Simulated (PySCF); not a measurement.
**Ways to converge the SCF of RbI**

Aim: find out which solver settings change the answer for RbI.

The runs use PySCF 2.14.0; each script names its method and basis.

2 further runs of the same task are left out: 1 for a known fault of the program, 1 that didn't finish.

## (1) The starting structure

RbI: 2 atoms, charge 0, spin multiplicity 1.

Bond lengths: Rb1–I2 3.604 Å.

## (2) Base script

File input.py:

```python
from pyscf import gto, scf, mp

mol = gto.M(
    atom='Rb 0 0 0; I 0 0 3.604',
    basis='lanl2dz',
    ecp={'Rb': 'lanl2dz', 'I': 'lanl2dz'},
    charge=0,
    spin=0,
    verbose=4,
)
mf = scf.RHF(mol)
mf.kernel()
mp.MP2(mf).kernel()
mf.dip_moment()
print('orbital energies (hartree):', mf.mo_energy[..., max(0, mol.nelec[1]-3):mol.nelec[0]+3].round(4))
```

Command:

```bash
> OMP_NUM_THREADS=1 python input.py
```

Its log is not repeated here.

It gives: E(SCF) = -34.826315 Eh, 8 cycles, E(MP2) − E(SCF) = -0.01664 Eh, μ = 15.66 D (of the SCF density).

The bond length is a typed value, not an optimised one.

## (3) Smearing width 0.005 hartree

Edit 1 changes smearing width: none → 0.005 hartree; step after the SCF: mp2 → none.

Changes to input.py since step 2:

```diff
@@ -1,2 +1,2 @@
-from pyscf import gto, scf, mp
+from pyscf import gto, scf
 
@@ -11,4 +11,4 @@
 mf = scf.RHF(mol)
+mf = scf.addons.smearing_(mf, sigma=0.005, method='fermi')
 mf.kernel()
-mp.MP2(mf).kernel()
 mf.dip_moment()
```

Command:

```bash
> OMP_NUM_THREADS=1 python input.py
```

Output:

```text
PySCF version 2.14.0

[INPUT] verbose = 4
[INPUT] num. atoms = 2
[INPUT] num. electrons = 16
[INPUT] charge = 0
[INPUT] spin (= nelec alpha-beta = 2S) = 0
[INPUT] symmetry False subgroup None
[INPUT] Mole.unit = angstrom
[INPUT] Symbol           X                Y                Z      unit          X                Y                Z       unit  Magmom
[INPUT]  1 Rb     0.000000000000   0.000000000000   0.000000000000 AA    0.000000000000   0.000000000000   0.000000000000 Bohr   0.0
[INPUT]  2 I      0.000000000000   0.000000000000   3.604000000000 AA    0.000000000000   0.000000000000   6.810572952932 Bohr   0.0

nuclear repulsion = 9.25032305437292
number of shells = 9
number of NR pGTOs = 35
number of NR cGTOs = 20
basis = lanl2dz
ecp = {'Rb': 'lanl2dz', 'I': 'lanl2dz'}

******** <class 'pyscf.scf.smearing.SmearingRHF'> ********
method = SmearingRHF
initial guess = minao
damping factor = 0
level_shift factor = 0
DIIS = <class 'pyscf.scf.diis.CDIIS'>
diis_start_cycle = 1
diis_space = 8
diis_damp = 0
SCF conv_tol = 1e-09
SCF conv_tol_grad = None
SCF max_cycles = 50
direct_scf = True
direct_scf_tol = 1e-13
Set gradient conv threshold to 3.16228e-05
Initial guess from minao.
init E= -31.3597662581076
    sigma = 0.005  Optimized mu = -0.0750103062153  entropy = 0.00103553326804
    Total E(T) = -34.8135170830245  Free energy = -34.8135222606909  E0 = -34.8135196718577
cycle= 1 E= -34.8135170830245  delta_E= -3.45  |g|= 0.178  |ddm|= 3.39
    sigma = 0.005  Optimized mu = -0.129288836991  entropy = 5.868110979e-08
    Total E(T) = -34.8257849369509  Free energy = -34.8257849372443  E0 = -34.8257849370976
cycle= 2 E= -34.8257849369509  delta_E= -0.0123  |g|= 0.0113  |ddm|= 0.26
    sigma = 0.005  Optimized mu = -0.139587639458  entropy = 7.47855710518e-09
    Total E(T) = -34.8262385213242  Free energy = -34.8262385213616  E0 = -34.8262385213429
cycle= 3 E= -34.8262385213242  delta_E= -0.000454  |g|= 0.00341  |ddm|= 0.0509
    sigma = 0.005  Optimized mu = -0.137518458047  entropy = 1.18059450556e-08
    Total E(T) = -34.8263012686256  Free energy = -34.8263012686847  E0 = -34.8263012686551
cycle= 4 E= -34.8263012686256  delta_E= -6.27e-05  |g|= 0.00105  |ddm|= 0.0185
    sigma = 0.005  Optimized mu = -0.137450244888  entropy = 1.23682874796e-08
    Total E(T) = -34.8263147660885  Free energy = -34.8263147661503  E0 = -34.8263147661194
cycle= 5 E= -34.8263147660885  delta_E= -1.35e-05  |g|= 0.000193  |ddm|= 0.0114
    sigma = 0.005  Optimized mu = -0.137433418631  entropy = 1.25339958193e-08
    Total E(T) = -34.8263150864887  Free energy = -34.8263150865513  E0 = -34.82631508652
cycle= 6 E= -34.8263150864887  delta_E= -3.2e-07  |g|= 2.64e-05  |ddm|= 0.0019
    sigma = 0.005  Optimized mu = -0.137427953936  entropy = 1.25528448974e-08
    Total E(T) = -34.8263150913862  Free energy = -34.826315091449  E0 = -34.8263150914176
cycle= 7 E= -34.8263150913862  delta_E= -4.9e-09  |g|= 3.86e-06  |ddm|= 0.000256
    sigma = 0.005  Optimized mu = -0.137430403077  entropy = 1.25475138304e-08
    Total E(T) = -34.8263150914228  Free energy = -34.8263150914855  E0 = -34.8263150914541
cycle= 8 E= -34.8263150914228  delta_E= -3.65e-11  |g|= 7.76e-07  |ddm|= 2.06e-05
    sigma = 0.005  Optimized mu = -0.137429876689  entropy = 1.25487653201e-08
    Total E(T) = -34.8263150914237  Free energy = -34.8263150914865  E0 = -34.8263150914551
Extra cycle  E= -34.8263150914237  delta_E= -9.66e-13  |g|= 1.32e-07  |ddm|= 2.94e-06
converged SCF energy = -34.8263150914237
Dipole moment(X, Y, Z, Debye): -0.00000,  0.00000, -15.65533
orbital energies (hartree): [-0.2635 -0.2552 -0.2552 -0.0236  0.0149  0.0149]
```

Wall time 0.57 s (1 thread of Arm Neoverse V2, shared host).

This run: E(SCF) = -34.826315 Eh (no change), 8 cycles, μ = 15.66 D.

The energy is that at the smeared occupations, without the entropy term.

## (4) Level shift 0.5 hartree

Edit 2 changes level shift: none → 0.5 hartree.

Changes to input.py since step 2:

```diff
@@ -11,2 +11,3 @@
 mf = scf.RHF(mol)
+mf.level_shift = 0.5
 mf.kernel()
```

Command:

```bash
> OMP_NUM_THREADS=1 python input.py
```

Output, shortened:

```text
[lines on the frontier levels of each cycle are left out]
[... 20 set-up lines left out, the same as in an earlier log ...]
******** <class 'pyscf.scf.hf.RHF'> ********
method = RHF
[... 2 set-up lines left out, the same as in an earlier log ...]
level_shift factor = 0.5
[... 11 set-up lines left out, the same as in an earlier log ...]
init E= -31.3597662581076
cycle= 1 E= -34.6399037432652  delta_E= -3.28  |g|= 0.823  |ddm|= 2.81
cycle= 2 E= -34.8037067866867  delta_E= -0.164  |g|= 0.194  |ddm|= 0.816
cycle= 3 E= -34.8215475167951  delta_E= -0.0178  |g|= 0.069  |ddm|= 0.258
cycle= 4 E= -34.8245155663271  delta_E= -0.00297  |g|= 0.0324  |ddm|= 0.0975
cycle= 5 E= -34.8255731176559  delta_E= -0.00106  |g|= 0.0177  |ddm|= 0.0621
cycle= 6 E= -34.8259914726813  delta_E= -0.000418  |g|= 0.011  |ddm|= 0.0383
cycle= 7 E= -34.8261743324068  delta_E= -0.000183  |g|= 0.00704  |ddm|= 0.0239
cycle= 8 E= -34.8262538258211  delta_E= -7.95e-05  |g|= 0.00455  |ddm|= 0.0152
cycle= 9 E= -34.8262882185867  delta_E= -3.44e-05  |g|= 0.00298  |ddm|= 0.00942
cycle= 10 E= -34.8263034429725  delta_E= -1.52e-05  |g|= 0.00194  |ddm|= 0.00613
cycle= 11 E= -34.8263099798547  delta_E= -6.54e-06  |g|= 0.00128  |ddm|= 0.00393
cycle= 12 E= -34.8263128647631  delta_E= -2.88e-06  |g|= 0.000847  |ddm|= 0.00261
cycle= 13 E= -34.8263141186646  delta_E= -1.25e-06  |g|= 0.000558  |ddm|= 0.00172
cycle= 14 E= -34.8263146634013  delta_E= -5.45e-07  |g|= 0.000368  |ddm|= 0.00112
cycle= 15 E= -34.826314902303  delta_E= -2.39e-07  |g|= 0.000244  |ddm|= 0.000739
cycle= 16 E= -34.82631500745  delta_E= -1.05e-07  |g|= 0.000162  |ddm|= 0.000486
cycle= 17 E= -34.8263150540444  delta_E= -4.66e-08  |g|= 0.000108  |ddm|= 0.000321
cycle= 18 E= -34.8263150747247  delta_E= -2.07e-08  |g|= 7.18e-05  |ddm|= 0.000212
cycle= 19 E= -34.8263150840019  delta_E= -9.28e-09  |g|= 4.8e-05  |ddm|= 0.000141
cycle= 20 E= -34.826315088137  delta_E= -4.14e-09  |g|= 3.21e-05  |ddm|= 9.42e-05
cycle= 21 E= -34.8263150899867  delta_E= -1.85e-09  |g|= 2.15e-05  |ddm|= 6.3e-05
cycle= 22 E= -34.8263150908132  delta_E= -8.27e-10  |g|= 1.44e-05  |ddm|= 4.21e-05
Extra cycle  E= -34.8263150913753  delta_E= -5.62e-10  |g|= 5.63e-06  |ddm|= 5.46e-05
converged SCF energy = -34.8263150913753

******** <class 'pyscf.mp.mp2.RMP2'> ********
nocc = 8, nmo = 20
E(RMP2) = -34.8429573765848  E_corr = -0.0166422852095428
E(SCS-RMP2) = -34.8433092175672  E_corr = -0.0169941261919249
E_corr(same-spin) = -0.00343455699176127
E_corr(oppo-spin) = -0.0132077282177815
Dipole moment(X, Y, Z, Debye): -0.00000,  0.00000, -15.65523
orbital energies (hartree): [-0.2635 -0.2552 -0.2552 -0.0236  0.0149  0.0149]
```

It took 0.7 s on 1 thread of Arm Neoverse V2, shared host.

Outcome: E(SCF) = -34.826315 Eh (no change), 22 cycles, E(MP2) − E(SCF) = -0.01664 Eh, μ = 15.66 D (of the SCF density).

## (5) Initial guess core

Edit 3 changes initial guess: minao → core.

Changes to input.py since step 2:

```diff
@@ -11,2 +11,3 @@
 mf = scf.RHF(mol)
+mf.init_guess = 'core'
 mf.kernel()
```

Command:

```bash
> OMP_NUM_THREADS=1 python input.py
```

Output, shortened:

```text
[lines on the frontier levels of each cycle are left out]
[... 22 set-up lines left out, the same as in an earlier log ...]
initial guess = core
[... 13 set-up lines left out, the same as in an earlier log ...]
init E= -31.3597662581076
cycle= 1 E= -34.8135266497057  delta_E= -3.45  |g|= 0.329  |ddm|= 3.39
cycle= 2 E= -34.8257847364945  delta_E= -0.0123  |g|= 0.0195  |ddm|= 0.26
cycle= 3 E= -34.8262384983479  delta_E= -0.000454  |g|= 0.00568  |ddm|= 0.0509
cycle= 4 E= -34.8263012600472  delta_E= -6.28e-05  |g|= 0.00207  |ddm|= 0.0185
cycle= 5 E= -34.8263147661005  delta_E= -1.35e-05  |g|= 0.000378  |ddm|= 0.0114
cycle= 6 E= -34.8263150865478  delta_E= -3.2e-07  |g|= 5.06e-05  |ddm|= 0.0019
cycle= 7 E= -34.8263150914463  delta_E= -4.9e-09  |g|= 5.77e-06  |ddm|= 0.000256
cycle= 8 E= -34.8263150914829  delta_E= -3.66e-11  |g|= 1.11e-06  |ddm|= 2.06e-05
Extra cycle  E= -34.8263150914839  delta_E= -9.81e-13  |g|= 2.21e-07  |ddm|= 2.94e-06
converged SCF energy = -34.8263150914839

******** <class 'pyscf.mp.mp2.RMP2'> ********
nocc = 8, nmo = 20
E(RMP2) = -34.8429573151395  E_corr = -0.0166422236556313
E(SCS-RMP2) = -34.8433091543767  E_corr = -0.0169940628928
E_corr(same-spin) = -0.00343454480072024
E_corr(oppo-spin) = -0.0132076788549111
Dipole moment(X, Y, Z, Debye): -0.00000, -0.00000, -15.65533
orbital energies (hartree): [-0.2635 -0.2552 -0.2552 -0.0236  0.0149  0.0149]
```

Wall time 0.66 s (1 thread of Arm Neoverse V2, shared host).

This run: E(SCF) = -34.826315 Eh (no change), 8 cycles, E(MP2) − E(SCF) = -0.01664 Eh, μ = 15.66 D (of the SCF density).

## (6) Side by side

| run | E(SCF) (hartree) | from base (eV) | cycles | gap (eV) | SCF dipole (D) | after the SCF |
| --- | --- | --- | --- | --- | --- | --- |
| base | -34.826315 | 0 | 8 | 6.30 | 15.66 | MP2 correlation -0.453 eV |
| smearing width 0.005 hartree | -34.826315 | 0.0000 | 8 | n/a | 15.66 | n/a |
| level shift 0.5 hartree | -34.826315 | 0.0000 | 22 | 6.30 | 15.66 | MP2 correlation -0.453 eV |
| initial guess core | -34.826315 | 0.0000 | 8 | 6.30 | 15.66 | MP2 correlation -0.453 eV |

Wall time on 1 thread of Arm Neoverse V2, shared host, start-up included: base 0.72 s; smearing width 0.005 hartree 0.57 s; level shift 0.5 hartree 0.7 s; initial guess core 0.66 s.

Distance from each run's final energy (log10 hartree) by cycle:

| run | cycle 1 | cycle 2 | cycle 3 | cycle 5 | cycle 8 | cycle 12 |
| --- | --- | --- | --- | --- | --- | --- |
| base | -1.9 | -3.3 | -4.1 | -6.5 | < -11 | done |
| smearing width 0.005 hartree | -1.9 | -3.3 | -4.1 | -6.5 | < -11 | done |
| level shift 0.5 hartree | -0.7 | -1.6 | -2.3 | -3.1 | -4.2 | -5.7 |
| initial guess core | -1.9 | -3.3 | -4.1 | -6.5 | < -11 | done |

**Reading.** With smearing width 0.005 hartree or level shift 0.5 hartree or initial guess core the SCF ends at the base energy. PySCF falls back to minao for a guess that it doesn't know or can't read, so that run repeats the base. The base needs 8 cycles and the run with level shift 0.5 hartree needs 22.
